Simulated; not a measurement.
# MoS: a scan of the volume, part 3 of 4

Aim, for MoS: follow energy and moments against volume.

DFT r2SCAN+U, scalar-relativistic, plane waves, PAW. The steps go on from the part before.

## Step 5: V/V0 = 1.1, start: ferromagnetic

Contents of input.yaml:

```yaml
crystal:
  lattice:
    - [0.0, 2.8221934664, 2.8221934664]
    - [2.8221934664, 0.0, 2.8221934664]
    - [2.8221934664, 2.8221934664, 0.0]
  atoms:
    - { symbol: Mo, position: [0.0, 0.0, 0.0], spin: 2.0 }
    - { symbol: S, position: [0.5, 0.5, 0.5] }
basis:
  ecutwfc: 500
kpoints:
  mp_grid: { grid: [14, 14, 14] }
hamiltonian:
  xc: r2scan
  hubbard: { sites: [{ species: Mo, l: d, u_eff: 4.38 }] }
scf:
  occupations: { method: gaussian, width: 0.1 }
output:
  forces: true
  stress: true
  eigenvalues: true
  populations: true
magnetization:
  spin_polarized: true
```

Command:

```console
> dft run input.yaml --threads 1 --pin off --max-ram 2560MiB --backend cpu --events-out ev --progress --plain --runs-dir out
```

Standard output:

```text
Warning: RAYON_NUM_THREADS=1 ignored (pool sized by the plan → 1); use --threads N
Mo: projections on atomic orbitals take those of the free atom [Ar 3d10] 4s2 4p6 4d5 5s1, of charge +0.00 (hamiltonian.pseudopotentials.projection_atoms); the dataset's partial waves leave at most 6.0e-6 of an orbital's norm unspanned inside its sphere
S: projections on atomic orbitals take those of the free atom [Ne] 3s2 3p4, of charge +0.00 (hamiltonian.pseudopotentials.projection_atoms); the dataset's partial waves leave at most 1.6e-7 of an orbital's norm unspanned inside its sphere
Engine: dft, x86_64-unknown-linux-gnu
Pseudopotentials: kind: paw
Pseudopotential: Mo, paw, valence charge 14, recommended cutoff 500 eV (meta_gga), Mo.paw
Pseudopotential: S, paw, valence charge 6, recommended cutoff 500 eV (meta_gga), S.paw
Functional definition: r2SCAN
  parameter k0 = 0.174
  parameter k1 = 0.065
  parameter a1 = 4.9479
  exchange = r2scan_x(k0 = k0, k1 = k1, a1 = a1)
  correlation = r2scan_c
Crystal: 2 atoms, lattice volume = 44.956 Å³
Basis set: ecut = 500 eV, 1139 PW (Γ), exchange–correlation on 120×120×120 points (64 copies of the dense FFT grid, shifted against one another)
Bands: 15, of which v1, the nominal top of the filled ones, is band 10 counted from 1 (9 counted from 0)
Symmetry: 48 space group operations
Space group: Fm-3m (ITA 225), of the structure as read, at distance tolerance 3.6e-5 Å
Magnetic group: BNS 225.116 (UNI 1618), of the structure as read, at distance tolerance 3.6e-5 Å
k-points: 104 of 2744
Non-local potential: Mo, projectors of the file, l = 0: 3, l = 1: 2, l = 2: 2, l = 3: 1
Non-local potential: S, projectors of the file, l = 0: 2, l = 1: 2, l = 2: 2
PAW form: soft (Blöchl's): semilocal exchange-correlation on the pseudo side does not see the compensation charge
PAW frozen core: Mo, regenerated for the run's functional (the file was generated under x = pbe(κ = 0.804, μ = 0.2195149727645171), c = pbe(β = 0.06672455060314922))
PAW frozen core: S, regenerated for the run's functional (the file was generated under x = pbe(κ = 0.804, μ = 0.2195149727645171), c = pbe(β = 0.06672455060314922))
PAW one-centre angular grid: Mo, 590 points (default); XC on 160 Gauss nodes
PAW one-centre angular grid: S, 302 points (default); XC on 160 Gauss nodes
Initial density: superposition of atomic densities (chi_scale 0.1, normalization cell)
Starting moments: Σ|m| = 2 μB on 1 of 2 sites
Initial wavefunctions: pseudopotential atomic-orbital guess
Functional: x = r2scan, c = r2scan; τ floored in thin density (d = 2e-4 eV/Å³)
SCF iter   1: F=—  HF=-5868.742100 eV  |F-HF|=—  |Δ(HF+E_count)|=         —  Δρ=5.28e-2 (↑3.72e-2 ↓5.28e-2)  dr2=2.27e0  dr2_τ=1.20e-1  dr2_m=5.90e-1  M=3.766 μB ∫|m|=3.766 μB  β_m=1.00  ethr=3.10e-3  ⟨swp⟩=5.0  Hψ=16636  notcnv=0
preconditioner: auto → Kerker (q_TF=auto, 2.384 Å⁻¹)  [metal: Δε(μ)=0.007 eV  Ē_g=8.744 eV  σ=0.100 eV  W_gap=0.04  n_scr=14 (ndim 8)  ℏωp=19.2 eV  f_vac=0.000  D(μ)=1.16/eV (n_scr^D=8)]
spin=Collinear: Kerker preconditioning applied to the charge; magnetization (m = ρ↑ − ρ↓) channel mixes plain (no charge-response kernel on spin).
SCF iter   2: F=—  HF=-5870.340501 eV  |F-HF|=—  |Δ(HF+E_count)|=    1.60e0  Δρ=2.28e-2 (↑1.21e-2 ↓2.28e-2)  dr2=9.07e-1  dr2_τ=6.44e-3  dr2_m=3.14e-2  M=4.000 μB ∫|m|=4.093 μB  β_m=1.00  ethr=3.10e-3  ⟨swp⟩=2.9  Hψ=7834  notcnv=0  defer=132  κ⁻¹=1.0e0(r=1)
SCF iter   3: F=—  HF=-5870.523722 eV  |F-HF|=—  |Δ(HF+E_count)|=   1.83e-1  Δρ=8.25e-3 (↑7.94e-3 ↓8.25e-3)  dr2=5.01e-2  dr2_τ=7.81e-3  dr2_m=1.25e-2  M=4.000 μB ∫|m|=4.253 μB  β_m=1.00  ethr=3.10e-3  ⟨swp⟩=2.7  Hψ=5978  notcnv=0  defer=132  κ⁻¹=1.1e-2(r=2)
SCF iter   4: F=—  HF=-5870.707696 eV  |F-HF|=—  |Δ(HF+E_count)|=   1.84e-1  Δρ=5.19e-3 (↑5.19e-3 ↓3.79e-3)  dr2=1.95e-2  dr2_τ=7.69e-4  dr2_m=1.78e-3  M=4.000 μB ∫|m|=4.332 μB  β_m=1.00  ethr=2.51e-4  ⟨swp⟩=2.4  Hψ=4938  notcnv=0  defer=132  κ⁻¹=3.4e-3(r=3)
SCF iter   5: F=—  HF=-5870.804992 eV  |F-HF|=—  |Δ(HF+E_count)|=   9.73e-2  Δρ=1.26e-3 (↑1.26e-3 ↓1.20e-3)  dr2=1.57e-3  dr2_τ=1.94e-4  dr2_m=2.39e-4  M=4.000 μB ∫|m|=4.365 μB  β_m=1.20  ethr=9.73e-5  ⟨swp⟩=2.5  Hψ=6231  notcnv=0  defer=132
Mixer restart at iter 5: flushing history
spin-set hold released at iteration 5 (site moments contracting): the magnetisation degrees of freedom join the quasi-Newton model from the next iteration; the mixer history was flushed
SCF iter   6: F=—  HF=-5870.856212 eV  |F-HF|=—  |Δ(HF+E_count)|=   5.12e-2  Δρ=9.25e-4 (↑7.69e-4 ↓9.25e-4)  dr2=7.34e-4  dr2_τ=3.06e-5  dr2_m=1.09e-4  M=4.000 μB ∫|m|=4.396 μB  β_m=1.20  ethr=7.83e-6  ⟨swp⟩=2.0  Hψ=5032  notcnv=0  defer=132  κ⁻¹=1.0e0(r=1)
SCF iter   7: F=—  HF=-5870.908297 eV  |F-HF|=—  |Δ(HF+E_count)|=   5.21e-2  Δρ=7.04e-4 (↑5.03e-4 ↓7.04e-4)  dr2=9.58e-4  dr2_τ=5.54e-6  dr2_m=1.17e-5  M=4.000 μB ∫|m|=4.462 μB  β_m=1.20  ethr=3.67e-6  ⟨swp⟩=2.3  Hψ=5529  notcnv=0  defer=132  κ⁻¹=7.5e-3(r=2)
SCF iter   8: F=—  HF=-5870.908626 eV  |F-HF|=—  |Δ(HF+E_count)|=   3.28e-4  Δρ=4.22e-4 (↑3.76e-4 ↓4.22e-4)  dr2=4.53e-4  dr2_τ=2.18e-6  dr2_m=7.09e-7  M=4.000 μB ∫|m|=4.462 μB  β_m=1.20  ethr=3.67e-6  ⟨swp⟩=1.1  Hψ=3765  notcnv=0  defer=132  κ⁻¹=4.0e-3(r=3)
SCF iter   9: F=—  HF=-5870.908723 eV  |F-HF|=—  |Δ(HF+E_count)|=   9.75e-5  Δρ=1.57e-4 (↑1.57e-4 ↓1.52e-4)  dr2=4.92e-5  dr2_τ=6.66e-7  dr2_m=4.50e-7  M=4.000 μB ∫|m|=4.463 μB  β_m=1.20  ethr=2.26e-6  ⟨swp⟩=2.3  Hψ=4666  notcnv=0  defer=132  κ⁻¹=3.6e-4(r=4)
SCF iter  10: F=—  HF=-5870.908731 eV  |F-HF|=—  |Δ(HF+E_count)|=   7.82e-6  Δρ=1.17e-4 (↑1.09e-4 ↓1.17e-4)  dr2=2.09e-5  dr2_τ=3.71e-7  dr2_m=8.67e-8  M=4.000 μB ∫|m|=4.464 μB  β_m=1.20  ethr=2.46e-7  ⟨swp⟩=2.3  Hψ=4240  notcnv=0  defer=132  κ⁻¹=7.0e-5(r=5)
SCF iter  11: F=—  HF=-5870.908737 eV  |F-HF|=—  |Δ(HF+E_count)|=   5.99e-6  Δρ=4.31e-5 (↑4.31e-5 ↓4.07e-5)  dr2=2.34e-6  dr2_τ=5.84e-8  dr2_m=2.69e-7  M=4.000 μB ∫|m|=4.465 μB  β_m=1.20  ethr=1.05e-7  ⟨swp⟩=2.4  Hψ=4620  notcnv=0  defer=132  κ⁻¹=2.2e-5(r=6)
SCF iter  12: F=—  HF=-5870.908739 eV  |F-HF|=—  |Δ(HF+E_count)|=   1.50e-6  Δρ=2.33e-5 (↑2.14e-5 ↓2.33e-5)  dr2=5.28e-7  dr2_τ=1.79e-8  dr2_m=1.86e-8  M=4.000 μB ∫|m|=4.465 μB  β_m=1.20  ethr=1.17e-8  ⟨swp⟩=2.0  Hψ=4354  notcnv=0  defer=132  κ⁻¹=7.2e-6(r=7)
SCF iter  13: F=—  HF=-5870.908739 eV  |F-HF|=—  |Δ(HF+E_count)|=   7.53e-7  Δρ=1.51e-5 (↑1.51e-5 ↓1.45e-5)  dr2=2.30e-7  dr2_τ=6.77e-9  dr2_m=8.75e-10  M=4.000 μB ∫|m|=4.465 μB  β_m=1.20  ethr=2.64e-9  ⟨swp⟩=1.8  Hψ=3714  notcnv=0  defer=132  κ⁻¹=1.6e-6(r=8)
SCF iter  14: F=-5870.908740 eV  HF=-5870.908740 eV  |F-HF|=9.70e-9  |Δ(HF+E_count)|=   4.05e-7  Δρ=3.73e-6 (↑3.73e-6 ↓3.69e-6)  dr2=1.50e-8  dr2_τ=4.53e-10  dr2_m=5.64e-10  M=4.000 μB ∫|m|=4.464 μB  ethr=5.00e-10  ⟨swp⟩=7.5  Hψ=14248  notcnv=0
SCF 1 converged in 14 iterations: F = -5870.908740 eV  dr2 = 1.50e-8
Symmetry: 16 space group operations
k-points: 244 of 2744
Initial density: read from a saved state, or passed on in memory by an earlier SCF of this step, an earlier step, the calling program or the single point that the run made first
Starting moments: Σ|m| = 2 μB on 1 of 2 sites; this step starts from the density that it was given
Initial wavefunctions: those read from a saved state, or passed on in memory by an earlier step or the calling program
iter 1 solved again at ethr=7.51e-11 eV; its pass at ethr=5.00e-6 eV (dr2=1.50e-8 eV) is discarded
SCF iter   1: F=-5870.908740 eV  HF=-5870.908740 eV  |F-HF|=9.69e-9  |Δ(HF+E_count)|=         —  Δρ=3.73e-6 (↑3.73e-6 ↓3.69e-6)  dr2=1.50e-8  dr2_τ=4.53e-10  dr2_m=5.63e-10  M=4.000 μB ∫|m|=4.464 μB  ethr=7.51e-11  ⟨swp⟩=1.0  Hψ=46909  notcnv=0
preconditioner: auto → Kerker (q_TF=auto, 2.384 Å⁻¹)  [metal: Δε(μ)=0.014 eV  Ē_g=10.013 eV  σ=0.100 eV  W_gap=0.08  n_scr=14 (ndim 8)  ℏωp=19.2 eV  f_vac=0.000  D(μ)=0.70/eV (n_scr^D=0)]
spin=Collinear: Kerker preconditioning applied to the charge; magnetization (m = ρ↑ − ρ↓) channel mixes plain (no charge-response kernel on spin).
SCF iter   2: F=-5870.908719 eV  HF=-5870.908748 eV  |F-HF|=2.92e-5  |Δ(HF+E_count)|=   8.25e-6  Δρ=1.43e-4 (↑1.43e-4 ↓6.62e-5)  dr2=3.62e-5  dr2_τ=6.79e-7  dr2_m=9.15e-7  M=4.000 μB ∫|m|=4.465 μB  ethr=5.00e-6  ⟨swp⟩=1.0  Hψ=35106  notcnv=0
SCF iter   3: F=-5870.908739 eV  HF=-5870.908739 eV  |F-HF|=9.15e-8  |Δ(HF+E_count)|=   9.04e-6  Δρ=2.94e-5 (↑2.94e-5 ↓1.04e-5)  dr2=4.47e-7  dr2_τ=3.41e-8  dr2_m=7.09e-8  M=4.000 μB ∫|m|=4.464 μB  ethr=2.03e-7  ⟨swp⟩=1.0  Hψ=16592  notcnv=0
SCF iter   4: F=-5870.908740 eV  HF=-5870.908740 eV  |F-HF|=2.97e-9  |Δ(HF+E_count)|=   7.98e-7  Δρ=1.77e-6 (↑1.77e-6 ↓7.62e-7)  dr2=4.55e-9  dr2_τ=8.71e-11  dr2_m=1.63e-10  M=4.000 μB ∫|m|=4.465 μB  ethr=5.00e-10  ⟨swp⟩=1.0  Hψ=16599  notcnv=0
an SCF along what the orbitals of the run's state read of its open shells (or to have them read: on a GPU, or by another smearing), with 32 of the crystal's symmetry operations given up (244 k-points in place of 104), reached no lower state that the run goes on to. This is no proof of a minimum
this state was not tested for a lower state beside it, because the mixer in use, unlike msr1, does not test its closes by its own steps (another_mixer; see scf.mixing.algorithm and scf.lower_state_search)
SCF converged after 14 iterations
Magnetization: 4.0000 μB (12.0000 up, 8.0000 down)
Absolute magnetization: 4.4642 μB (∫|ρ↑−ρ↓|, with the PAW one-centre terms)
Spin contamination: 0.1674 ħ² per cell (⟨S²⟩ above its minimum at these occupations)
Per-site moments (μB) at R_I (Å): [(3.394202237007694, 1.1641548048900001), (-0.2133567101252762, 1.1641548048900001)]
Free energy (F): -5870.908740 eV
Harris-Foulkes:  -5870.908740 eV  (|F-HF|=9.70e-9)
Internal energy: -5870.905233 eV  (E = F + TS)
E sigma→0 (E₀):  -5870.906986 eV
Entropy (-TS):   -0.003507 eV (-1.753 meV/atom)
Fermi energy:    9.630709 eV
--- Per-component energies (eV) ---
  E_band       = -207.084450
  E_kinetic    = 544.936968
  E_local      = -1370.254217  (includes V_loc(G=0)·N_el)
  E_nonlocal   = 177.055783
  E_hartree    = 464.053792
  E_xc         = -268.014986
  E_vxc        = -347.860792  (∫ρ·V_xc dr)
  E_hubbard    = 1.499527  (on-site DFT+U / exact-exchange correction)
  E_vhub       = -7.481241  (the Hubbard potential's part of the band-sum identity)
  E_paw        = -3829.514818  (= ΣΔE_a)
  E_vpaw       = -153.414372  (= ΣTr[D̂ρ^β])
  E_aug_tail   = 0.000002  (compensation charges beyond the density's cutoff)
  E_vtau       = 21.825446  (kinetic-family band-sum trace: ∫τ·v_τ [+ j·A + Jᵃ·Aᵃ] dr)
  E_ewald      = -1590.336313
  E_core_change = -0.330970  (= ΣΔE_core)
  E_smearing   = -0.003507  (= −TS)
  E_closure    = -0.000000  (closes the sum)
  Σ components = -5870.908740   (vs F -5870.908740, Δ=0.00e0)
--- Forces (eV/Å), atoms counted from 1 ---
  atom   1  Mo    -0.00000000     0.00000000    -0.00000000
  atom   2  S      0.00000000    -0.00000000     0.00000000
  max |Σ_I F_I| component: 3.88e-30 eV/Å
--- Stress (GPa, compression-positive) ---
       -6.297728       0.000000       0.000000
        0.000000      -6.297728      -0.000000
       -0.000000      -0.000000      -6.297728
  P = ⅓ Tr σ = -6.2977 GPa (-62.977 kbar)
--- Band table (eV; the first three rows and the last of 208) ---
  k-point 0 ↑: bands = ["-54.0603", "-27.6282", "-27.6282", "-27.6282", "-4.3625", "5.4515", "5.4515", "5.4515", "7.0812", "7.0812", "7.6638", "7.6638", "7.6638", "10.8417", "18.9806"]
  k-point 1 ↑: bands = ["-54.0602", "-27.6301", "-27.6284", "-27.6284", "-4.3239", "5.3532", "5.4608", "5.4608", "6.7014", "6.7014", "7.4814", "8.1395", "8.1395", "11.1788", "18.7312"]
  k-point 2 ↑: bands = ["-54.0600", "-27.6353", "-27.6291", "-27.6291", "-4.2126", "5.0268", "5.4348", "5.4348", "6.3010", "6.3010", "7.2022", "8.8712", "8.8712", "11.9390", "18.0150"]
  k-point 103 ↓: bands = ["-51.0813", "-24.2305", "-24.2261", "-24.2190", "-3.5826", "5.4735", "5.7990", "5.9073", "13.3027", "13.6560", "14.1638", "14.1969", "15.3006", "16.7786", "18.3295"]
Occupation matrices written to <dir>
--- Löwdin populations: 2 sites ---
  site symbol       q [e]    m [muB]
     0     Mo     13.2949     4.2757
     1      S      6.6220    -0.3179
  spilling = 0.004153 (of n_electrons = 20.000000)
```

It took 3.9 min on 1 thread of Intel Xeon at 2.50GHz (Skylake/Cascade Lake), shared host; peak memory 1.3 GiB.

This run gives -2935.4535 eV/atom at zero smearing, pressure -6.30 GPa and no gap on the mesh. Site moments in spheres: Mo +3.39, S -0.21 μB; cell moment 4.00 μB. The log warns that the count of filled bands differs between k-points; that the state wasn't tested for a lower one.

[end of part 3 of 4]
